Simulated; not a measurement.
This session for a rigid scan of one bond angle of CH₄FOSb, SMILES C[O][SbH][F] with the program's Python interface holds a mistake.

The cells in order, each with its output:

**Cell 1**
```python
import dft as az
from ase import Atoms
```

**Cell 2**
```python
atoms = Atoms(['C', 'O', 'Sb', 'F', 'H', 'H', 'H', 'H'], positions=[
    (-0.8507, 0.7797, 0.1254),
    (0.4468, 0.5594, 0.3755),
    (0.9979, -0.9302, -0.8931),
    (2.8831, -1.0593, 0.0147),
    (-1.2411, 1.6314, 0.7664),
    (-1.0348, 1.1767, -0.9383),
    (-1.492, -0.0733, 0.3197),
    (0.383, -2.1416, 0.1741),
])

# start the scan from a relaxed geometry
first = (
    az.Crystal.molecule_from_ase(atoms).calculation()
    .basis('def2-SVP')
    .functional('pbe0')
    .relax(force_tolerance=0.02, max_steps=30)
)
atoms.positions = first.run(threads=1, pin='off').report['positions_ang']
```
Output:
```text
Traceback (most recent call last):
  File "<cell 2>", line 15, in <module>
    .basis('def2-SVP')
     ~~~~~^^^^^^^^^^^^
  ...
dft.errors.InputError: .basis: cutoff (an energy: a number in eV, or e.g. 30 * az.Ry) is a number, got 'def2-SVP'
```

What is wrong, and how is it mended?

The fault: the basis name must go under gaussian=. The change:

```diff
--- before
+++ after
@@
     az.Crystal.molecule_from_ase(atoms).calculation()
-    .basis('def2-SVP')
+    .basis(gaussian='def2-SVP')
     .functional('pbe0')
-    .relax(force_tolerance=0.02, max_steps=30)
+    .relax(force_tolerance=0.02, max_steps=80)
 )
@@
         az.Crystal.molecule_from_ase(bent).calculation()
-        .basis('def2-SVP')
+        .basis(gaussian='def2-SVP')
         .correlation('MP2')
```

Notebook, run cell by cell (the value of a cell's last expression is shown):

(earlier cells as before)

```python
atoms = Atoms(['C', 'O', 'Sb', 'F', 'H', 'H', 'H', 'H'], positions=[
    (-0.8507, 0.7797, 0.1254),
    (0.4468, 0.5594, 0.3755),
    (0.9979, -0.9302, -0.8931),
    (2.8831, -1.0593, 0.0147),
    (-1.2411, 1.6314, 0.7664),
    (-1.0348, 1.1767, -0.9383),
    (-1.492, -0.0733, 0.3197),
    (0.383, -2.1416, 0.1741),
])

# start the scan from a relaxed geometry
first = (
    az.Crystal.molecule_from_ase(atoms).calculation()
    .basis(gaussian='def2-SVP')
    .functional('pbe0')
    .relax(force_tolerance=0.02, max_steps=80)
)
atoms.positions = first.run(threads=1, pin='off').report['positions_ang']
```

```python
rows = []
for angle in [90, 100, 110, 120, 135, 150, 165, 179]:
    bent = atoms.copy()
    bent.set_angle(0, 1, 2, angle, indices=[2, 3, 7])
    calc = (
        az.Crystal.molecule_from_ase(bent).calculation()
        .basis(gaussian='def2-SVP')
        .correlation('MP2')
    )
    rows.append((angle, calc.run(threads=1, pin='off').report['free_energy_ev']))
floor = min(e for _, e in rows)
for angle, e in rows:
    print(f'angle C0-O1-Sb2 = {angle:3d} deg   {1000 * (e - floor):9.1f} meV')
```

    angle C0-O1-Sb2 =  90 deg      1225.0 meV
    angle C0-O1-Sb2 = 100 deg       407.9 meV
    angle C0-O1-Sb2 = 110 deg        81.0 meV
    angle C0-O1-Sb2 = 120 deg         0.0 meV
    angle C0-O1-Sb2 = 135 deg       101.0 meV
    angle C0-O1-Sb2 = 150 deg       312.5 meV
    angle C0-O1-Sb2 = 165 deg       519.0 meV
    angle C0-O1-Sb2 = 179 deg       626.9 meV

Notes:
- The scan is rigid, and the energies are electronic, in a modest basis. The zero is the lowest point of the grid, which needn't be the minimum.
- def2 sets replace the cores of elements past krypton by effective core potentials.
- The start is relaxed with a density functional and scanned with the wavefunction method, so it isn't exactly that method's minimum.
- Wall time of the script: 2.3 min on 1 thread of Arm Neoverse V2 (shared host), peak memory 0.26 GiB.
